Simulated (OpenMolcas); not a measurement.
**CH4BFO2 (SMILES COB(O)F), step by step**

We compute the energy (HF/ANO-RCC-MB), then the energy (CASSCF(2,2)/ANO-RCC-VDZP), then the energy along one coordinate (CASPT2(2,2)/ANO-RCC-VDZP), then an energy scan (SC-NEVPT2(2,2)/ANO-RCC-VDZP), then an energy scan (MC-PDFT[tPBE](2,2)/ANO-RCC-VDZP) of CH4BFO2. 

Program for the calculation: OpenMolcas 26.06.

## Step 1: The system as given

CH4BFO2: 9 atoms, total charge 0, spin state singlet. SMILES: `COB(O)F`. The shape is that of a PBE0-D4/def2-TZVP optimisation. This is one conformer, not always the lowest.

Bond lengths: C1–O2 1.414 Å, O2–B3 1.344 Å, B3–O4 1.361 Å, B3–F5 1.336 Å, C1–H6 1.092 Å, C1–H7 1.091 Å, C1–H8 1.092 Å, O4–H9 0.959 Å. Some angles: C1–O2–B3 122.2°, O2–B3–O4 122.7°, O2–B3–F5 117.4°, O4–B3–F5 119.9°, O2–C1–H6 108.8°, O2–C1–H7 111.8°, O2–C1–H8 108.7°, B3–O4–H9 112.6°, H6–C1–H7 109.3°, H6–C1–H8 108.7°.

## Step 2: The energy at HF/ANO-RCC-MB (DKH2) (run 1)

The input, input.xyz:

```xyz
9

C     -0.649300     0.491300    -1.085900
O     -0.487000     0.689600     0.304600
B      0.320400    -0.085100     1.049500
O      1.040400    -1.114300     0.524700
F      0.401500     0.187700     2.355300
H     -1.701500     0.285200    -1.291400
H     -0.040700    -0.337700    -1.451200
H     -0.363100     1.407000    -1.606600
H      1.567700    -1.570100     1.184000
```

The input, step1.input:

```
>>> EXPORT MOLCAS_PRINT=2

&GATEWAY
 Coord = input.xyz
 Basis = ANO-RCC-MB
 Group = NoSym

&SEWARD

&SCF
 PrOrbitals = 0

&LOCALISATION
 Occupied
 Freeze
 Pipek-Mezey

&LOCALISATION
 FileOrb = $Project.LocOrb
 Virtual
 Pipek-Mezey
```

Launch:

```sh
$ export MOLCAS_MEM=1860
$ pymolcas step1.input > step1.log
```

Log, cut to the lines that bear on the results:

```text
--- Start Module: gateway ---
[...]
--- Stop Module: gateway /rc=_RC_ALL_IS_WELL_ ---
[...]
      Basis functions           29
[...]
       Convergence after  10 Iterations
[...]
::    Total SCF energy                               -314.1410869513
[...]
      Total spin, S                                     0.0000000000
[...]
      Total electronic charge=   40.000000
      Total            charge=   -0.000000
[...]
      Dipole Moment (debye):
      Origin of the operator (angstrom)=    0.1496    0.0194    0.6837
                   X=  7.5253E-01               Y= -1.2993E+00               Z= -1.3374E+00           Total=  2.0107E+00
      Quadrupole Moment (debye*angstrom):
[...]
--- Start Module: localisation ---
[...]
--- Stop Module: localisation /rc=_RC_ALL_IS_WELL_ ---
--- Start Module: localisation ---
[...]
--- Stop Module: localisation /rc=_RC_ALL_IS_WELL_ ---
[...]
```

It took 2.2 s on 1 thread of AMD EPYC 9R45 (Zen 5), shared host; peak memory 0.38 GiB.

## Step 3: The energy at CASSCF(2,2)/ANO-RCC-VDZP (DKH2, RICD fitting) (run 2)

input.xyz is that of step 2.

The input, step2.input:

```
&gateway
  coord=input.xyz
  basis=ANO-RCC-MB
  group=NoSym

&seward

&rasscf
  fileorb=$CurrDir/step1.LocOrb
  alter=2
  1 17 20
  1 21 23
  spin=1
  nactel=2 0 0
  inactive=19
  ras2=2
  orblisting=Nothing
>>> COPY $Project.RunFile RUNFIL1
>>> COPY $Project.RasOrb INPORB

&gateway
  coord=input.xyz
  basis=ANO-RCC-VDZP
  group=NoSym
  ricd

&seward
>>> COPY $Project.RunFile RUNFIL2

&expbas

&rasscf
  fileorb=$Project.ExpOrb
  spin=1
  nactel=2 0 0
  inactive=19
  ras2=2
  orblisting=Nothing
  orbappear=Compact
```

Launch:

```sh
$ export MOLCAS_MEM=1860
$ pymolcas step2.input > step2.log
```

Log, cut to the lines that bear on the results:

```text
--- Start Module: gateway ---
[...]
      Basis functions           29
[...]
      Number of active orbitals                  2
[...]
      Spin quantum number                      0.0
[...]
      Active orbitals                            2
[...]
      Number of CSFs                             3
[...]
      Number of root(s) required                 1
[...]
      Convergence after 10 iterations
[...]
      printout of CI-coefficients larger than  0.05 for root  1
      energy=    -314.158987
      conf/sym  11     Coeff  Weight
             1  20   0.99499 0.99001
             3  02  -0.09993 0.00999
      Natural orbitals and occupation numbers for root  1
      sym 1:   1.980030   0.019970
      ************************************************************************************************************************
      *                                                    Final results                                                     *
[...]
::    RASSCF root number  1 Total energy:   -314.15898683
[...]
      Basis functions           90
[...]
      Convergence after 15 iterations
[...]
::    RASSCF root number  1 Total energy:   -314.56924401
[...]
      Total electronic charge=   40.000000
      Total            charge=   -0.000000
[...]
```

Wall time 6.6 s (1 thread of AMD EPYC 9R45 (Zen 5), shared host); peak memory 0.38 GiB.

## Step 4: The energy along one coordinate at CASPT2(2,2)/ANO-RCC-VDZP (DKH2, RICD fitting, ipea shift 0.25 Eh, pt2 variant SS) (run 3)

The input, step3.input:

```
>>> COPY $CurrDir/step2.RasOrb $Project.RasOrb
>>> ForEach K in (1, 2, 3, 4, 5, 6, 7, 8, 9)

&GATEWAY
  Coord=$CurrDir/point$K.xyz
  Basis=ANO-RCC-VDZP
  Group=NoSym
  RICD

&SEWARD

&RASSCF
  FileOrb=$Project.RasOrb
  Spin=1
  Nactel=2 0 0
  Inactive=19
  Ras2=2
  OrbListing=Nothing
  OrbAppear=Compact

&CASPT2
  Imaginary=0.2
  Frozen=5
>>> EndDo
```

Launch:

```sh
$ export MOLCAS_MEM=1860
$ pymolcas step3.input > step3.log
```

Log:

```text
--- Start Module: gateway ---

                                              &GATEWAY

                       available to each process: 1.9 GB of memory, 1 thread

++    Symmetry information:
      ---------------------

                    Character Table for C1

                             E
                    a        1  x, y, xy, Rz, z, xz, Ry, yz, Rx, I
--

++    Basis set information:
      ----------------------

      Basis set label: C.ANO-RCC...3S2P1D.

      Electronic valence basis set:
      ------------------
      Associated Effective Charge   6.000000 au
      Associated Actual Charge      6.000000 au
      Nuclear Model: Point charge

      Shell  nPrim  nBasis  Cartesian Spherical Contaminant
         s      14       3        X
         p       9       2        X
         d       4       1                 X

      Basis set label: O.ANO-RCC...3S2P1D.

      Electronic valence basis set:
      ------------------
      Associated Effective Charge   8.000000 au
      Associated Actual Charge      8.000000 au
      Nuclear Model: Point charge

      Shell  nPrim  nBasis  Cartesian Spherical Contaminant
         s      14       3        X
         p       9       2        X
         d       4       1                 X

      Basis set label: B.ANO-RCC...3S2P1D.

      Electronic valence basis set:
      ------------------
      Associated Effective Charge   5.000000 au
      Associated Actual Charge      5.000000 au
      Nuclear Model: Point charge

      Shell  nPrim  nBasis  Cartesian Spherical Contaminant
         s      14       3        X
         p       9       2        X
         d       5       1                 X

      Basis set label: O.ANO-RCC...3S2P1D.

      Electronic valence basis set:
      ------------------
      Associated Effective Charge   8.000000 au
      Associated Actual Charge      8.000000 au
      Nuclear Model: Point charge

      Shell  nPrim  nBasis  Cartesian Spherical Contaminant
         s      14       3        X
         p       9       2        X
         d       4       1                 X

      Basis set label: F.ANO-RCC...3S2P1D.

      Electronic valence basis set:
      ------------------
      Associated Effective Charge   9.000000 au
      Associated Actual Charge      9.000000 au
      Nuclear Model: Point charge

      Shell  nPrim  nBasis  Cartesian Spherical Contaminant
         s      14       3        X
         p       9       2        X
         d       4       1                 X

      Basis set label: H.ANO-RCC...2S1P.

      Electronic valence basis set:
      ------------------
      Associated Effective Charge   1.000000 au
      Associated Actual Charge      1.000000 au
      Nuclear Model: Point charge

      Shell  nPrim  nBasis  Cartesian Spherical Contaminant
         s       8       2        X
         p       4       1        X
--

++    Molecular structure info:
      -------------------------

                    ************************************************
                    **** Cartesian Coordinates / bohr, angstrom ****
                    ************************************************

     Center  Label                x              y              z                     x              y              z
        1      C1              -1.126863       0.841864      -1.926850             -0.596310       0.445495      -1.019645
        2      O2              -0.820160       1.216596       0.700814             -0.434010       0.643795       0.370855
        3      B3               0.705605      -0.247375       2.108471              0.373390      -0.130905       1.115755
[... 5 lines of this table left out ...]
        9      H9               2.962524      -2.967059       2.237436              1.567700      -1.570100       1.184000

                    ***************************************
                    *    InterNuclear Distances / bohr    *
                    ***************************************

               1 C1            2 O2            3 B3            4 O4            5 F5            6 H6
    1 C1       0.000000
    2 O2       2.671911        0.000000
    3 B3       4.563792        2.540210        0.000000
    4 O4       5.353988        4.486040        2.572436        0.000000
[... 4 lines of this table left out ...]
    9 H9       6.969379        5.845757        3.536523        1.630833        4.512334        8.328154

               7 H7            8 H8            9 H9
    7 H7       0.000000
    8 H8       3.365660        0.000000
    9 H9       6.102027        8.353512        0.000000

                    *******************************************
                    *    InterNuclear Distances / angstrom    *
                    *******************************************

               1 C1            2 O2            3 B3            4 O4            5 F5            6 H6
    1 C1       0.000000
    2 O2       1.413915        0.000000
    3 B3       2.415054        1.344221        0.000000
    4 O4       2.833208        2.373910        1.361274        0.000000
[... 4 lines of this table left out ...]
    9 H9       3.688037        3.093441        1.871448        0.863000        2.387824        4.407069

               7 H7            8 H8            9 H9
    7 H7       0.000000
    8 H8       1.781030        0.000000
    9 H9       3.229053        4.420488        0.000000

[... 171 lines left out ...]
      Convergence after 14 iterations
[... 12 lines left out ...]
      conf/sym  11     Coeff  Weight
[... 14 lines left out ...]
      RASSCF energy for state  1                   -314.55691466
[... 42 lines left out ...]
      Dipole Moment (debye):
[... 105 lines left out ...]
      Imaginary shift                            0.20
[... 49 lines left out ...]
      Total energy:            -315.3327174193
[... 334 lines left out ...]
                                         RASSCF iterations: Energy and convergence statistics
[... 21 lines left out ...]
      energy=    -314.569241
[... 11 lines left out ...]
++    Final optimization conditions:
[... 17 lines left out ...]
      Von Neumann Entropy (Root   1) =  0.07445
[... 92 lines left out ...]
 ###    WARNING: User changed nr of frozen orbitals.                         ###
[... 89 lines left out ...]
      Reference energy:        -314.5692407910
[... 269 lines left out ...]
      Nuclear repulsion energy =  173.68431285
[... 89 lines left out ...]
      printout of CI-coefficients larger than  0.05 for root  1
[... 9 lines left out ...]
      *                                                    Final results                                                     *
[... 19 lines left out ...]
::    RASSCF root number  1 Total energy:   -314.56270226
[... 81 lines left out ...]
      Spin density orbitals for root   1 are written to the SPDORB.1 file
[... 99 lines left out ...]
  FINAL CASPT2 RESULT:
[... 26 lines left out ...]
::    CASPT2 Root  1     Total energy:   -315.34000391
[... 332 lines left out ...]
      Note: transformation to natural orbitals
[... 8 lines left out ...]
      Natural orbitals and occupation numbers for root  1
[... 20 lines left out ...]
      Final state energy(ies):
[... 83 lines left out ...]
      Natural orbitals for root   1 are written to the RASORB.1 file
[... 72 lines left out ...]
 Compute H0 matrices for state    1
[... 34 lines left out ...]
      Reference weight:           0.82320
[... 343 lines left out ...]
      Convergence after 15 iterations
[... 12 lines left out ...]
      conf/sym  11     Coeff  Weight
[... 14 lines left out ...]
      RASSCF energy for state  1                   -314.49683128
[... 42 lines left out ...]
      Dipole Moment (debye):
[... 105 lines left out ...]
      Imaginary shift                            0.20
[... 50 lines left out ...]
      Total energy:            -315.2720717513
[... 333 lines left out ...]
                                         RASSCF iterations: Energy and convergence statistics
[... 21 lines left out ...]
      energy=    -314.454026
[... 11 lines left out ...]
++    Final optimization conditions:
[... 17 lines left out ...]
      Von Neumann Entropy (Root   1) =  0.44726
[... 92 lines left out ...]
 ###    WARNING: User changed nr of frozen orbitals.                         ###
[... 87 lines left out ...]
      Reference energy:        -314.4540263603
[... 269 lines left out ...]
      Nuclear repulsion energy =  170.79172604
[... 89 lines left out ...]
      printout of CI-coefficients larger than  0.05 for root  1
[... 9 lines left out ...]
      *                                                    Final results                                                     *
[... 19 lines left out ...]
::    RASSCF root number  1 Total energy:   -314.42259730
[... 81 lines left out ...]
      Spin density orbitals for root   1 are written to the SPDORB.1 file
[... 96 lines left out ...]
  FINAL CASPT2 RESULT:
[... 25 lines left out ...]
::    CASPT2 Root  1     Total energy:   -315.18516823
[... 329 lines left out ...]
      Note: transformation to natural orbitals
[... 8 lines left out ...]
      Natural orbitals and occupation numbers for root  1
[... 20 lines left out ...]
      Final state energy(ies):
[... 83 lines left out ...]
      Natural orbitals for root   1 are written to the RASORB.1 file
[... 72 lines left out ...]
 Compute H0 matrices for state    1
[... 32 lines left out ...]
      Reference weight:           0.82661
[... 339 lines left out ...]
      Convergence after 12 iterations
[... 12 lines left out ...]
      conf/sym  11     Coeff  Weight
[... 14 lines left out ...]
      RASSCF energy for state  1                   -314.40051517
[... 42 lines left out ...]
      Dipole Moment (debye):
[... 11 lines left out ...]
      LoProp population analysis for root number:  1
      -----------------------------------------------

++    LoProp analysis:
      ----------------

++    Static properties:
      ------------------

      LoProp Charges per center

                   C1       O2       B3       O4       F5       H6       H7       H8       H9
      Nuclear      6.0000   8.0000   5.0000   8.0000   9.0000   1.0000   1.0000   1.0000   1.0000
      Electronic  -6.0333  -8.4528  -4.2089  -8.2618  -9.3558  -0.8931  -0.9081  -0.8927  -0.9936

      Total       -0.0333  -0.4528   0.7911  -0.2618  -0.3558   0.1069   0.0919   0.1073   0.0064
--

      Natural Bond Order analysis for root number:  1

++    Natural Bond Order analysis
      ---------------------------
      Based on LoProp computed density
      -------------------------------------------------------------------------------------
      Atom A       Atom B       Bond Order
      -------------------------------------------------------------------------------------
      NBO located      0.997 non-bonded electrons on atom C1
      NBO located      0.999 non-bonded electrons on atom O2
      NBO located      0.990 non-bonded electrons on atom B3
      NBO located      0.999 non-bonded electrons on atom O4
      NBO located      0.999 non-bonded electrons on atom F5
      NBO located      1.011 non-bonded electrons on atom F5
      NBO located      0.979 non-bonded electrons on atom F5
      The remaining   15.423 electrons are to be considered as diffuse
--

--

      Average orbitals are written to the RASORB file
      Natural orbitals for root   1 are written to the RASORB.1 file
      Spin density orbitals for root   1 are written to the SPDORB.1 file

--- Stop Module: rasscf /rc=_RC_ALL_IS_WELL_ ---
--- Module rasscf spent 1 second ---

--- Start Module: caspt2 ---

                                              &CASPT2

                       available to each process: 1.9 GB of memory, 1 thread

 ###############################################################################
 ###    WARNING: User changed nr of frozen orbitals.                         ###
 ###############################################################################

++    Wave function specifications:
      -----------------------------

      Number of closed shell electrons          28
      Number of electrons in active shells       2
      Max number of holes in RAS1 space          0
      Max number of electrons in RAS3 space      0
      Number of inactive orbitals               14
      Number of active orbitals                  2
      Number of secondary orbitals              69
      Spin quantum number                      0.0
      State symmetry                             1
      Number of CSFs                             3
      Number of CASSCF root(s) available         1
      CASPT2 state passed to geometry opt.       1
      A file JOBMIX will be created
      This is a CASSCF or RASSCF reference function
--

++    Orbital specifications:
      -----------------------

      Symmetry species                           1
                                                 a
      Frozen orbitals                            5
      Inactive orbitals                         14
      Active orbitals                            2
      Secondary orbitals                        69
      Deleted orbitals                           0
      Number of basis functions                 90
--

++    CASPT2 specifications:
      ----------------------

      Type of calculation                        SS-CASPT2
      Fock operator                              state-specific
      IPEA shift                                 0.25
      Real shift                                 0.00
      Imaginary shift                            0.20
      The input orbitals will be transformed to quasi-canonical
--

--------------------------------------------------------------------------------
 Estimated memory requirements:
  POLY3 :                   250070
  RHS:                      786050
  SIGMA :                   757150
  PRPCTL:                        0
 Available workspace:    232484308

++ CASPT2 computation for group   1

********************************************************************************
 Multi-State initialization phase begins for group   1
--------------------------------------------------------------------------------
********************************************************************************
 Compute H0 matrices for state    1
--------------------------------------------------------------------------------
--------------------------------------------------------------------------------
 H0 matrices have been computed.

********************************************************************************
  CASPT2 EQUATION SOLUTION
--------------------------------------------------------------------------------

  Total nr of CASPT2 parameters:
   Before reduction:      645806
   After  reduction:      633967

 Variance of |WF0>:       3.2166843134

 The contributions to the second order correlation energy in atomic units.
-----------------------------------------------------------------------------------------------------------------------------
  IT.      VJTU        VJTI        ATVX        AIVX        VJAI        BVAT        BJAT        BJAI        TOTAL       RNORM
-----------------------------------------------------------------------------------------------------------------------------
   1    -0.000000   -0.000035   -0.000000   -0.009365   -0.014714   -0.000120   -0.043535   -0.681263   -0.749031    0.001228
   2    -0.000000   -0.000035   -0.000000   -0.009392   -0.014721   -0.000120   -0.043594   -0.681277   -0.749140    0.000136
   3    -0.000000   -0.000035   -0.000000   -0.009393   -0.014721   -0.000120   -0.043596   -0.681277   -0.749142    0.000025
   4    -0.000000   -0.000035   -0.000000   -0.009392   -0.014721   -0.000120   -0.043595   -0.681276   -0.749140    0.000003
-----------------------------------------------------------------------------------------------------------------------------

  FINAL CASPT2 RESULT:

      Reference energy:        -314.4005151678
      E2 (Non-variational):      -0.7491397344
      Shift correction:          -0.0027175127
      E2 (Variational):          -0.7518572471
      Total energy:            -315.1523724148
      Residual norm:              0.0000003431
      Reference weight:           0.82780

      Contributions to the CASPT2 correlation energy
      Active & Virtual Only:         -0.0001200539
      One Inactive Excited:          -0.0529869506
      Two Inactive Excited:          -0.6960327299

++ Denominators, etc.
--------------------------------------------------------------------------------------------------------------
 Report on small energy denominators, large coefficients, and large energy contributions.
CASE  SYMM ACTIVE-MIX  NON-ACTIVE INDICES          DENOMINATOR     RHS VALUE       COEFFICIENT     CONTRIBUTION
--

   (Skipping property calculation,
    use PROP keyword to activate)
--

  Total CASPT2 energies:
::    CASPT2 Root  1     Total energy:   -315.15237241

  A NEW JOBIPH FILE NAMED 'JOBMIX' IS PREPARED.
********************************************************************************
--- Stop Module: caspt2 /rc=_RC_ALL_IS_WELL_ ---

>>> END FOREACH

.##################.
.# Happy landing! #.
.##################.

    Timing: Wall=41.56 User=38.12 System=2.53
```

Wall time 42 s (1 thread of AMD EPYC 9R45 (Zen 5), shared host); peak memory 0.084 GiB.

The scan, from its lowest point:

```tsv
H9–O4 (Å)	energy (kJ/mol)
0.863	35.0
0.959	0.0
1.055	15.8
1.199	82.7
1.391	194.2
1.631	319.7
1.919	422.4
2.303	485.1
2.878	508.5
```

(Continued in part 2 of 3.)
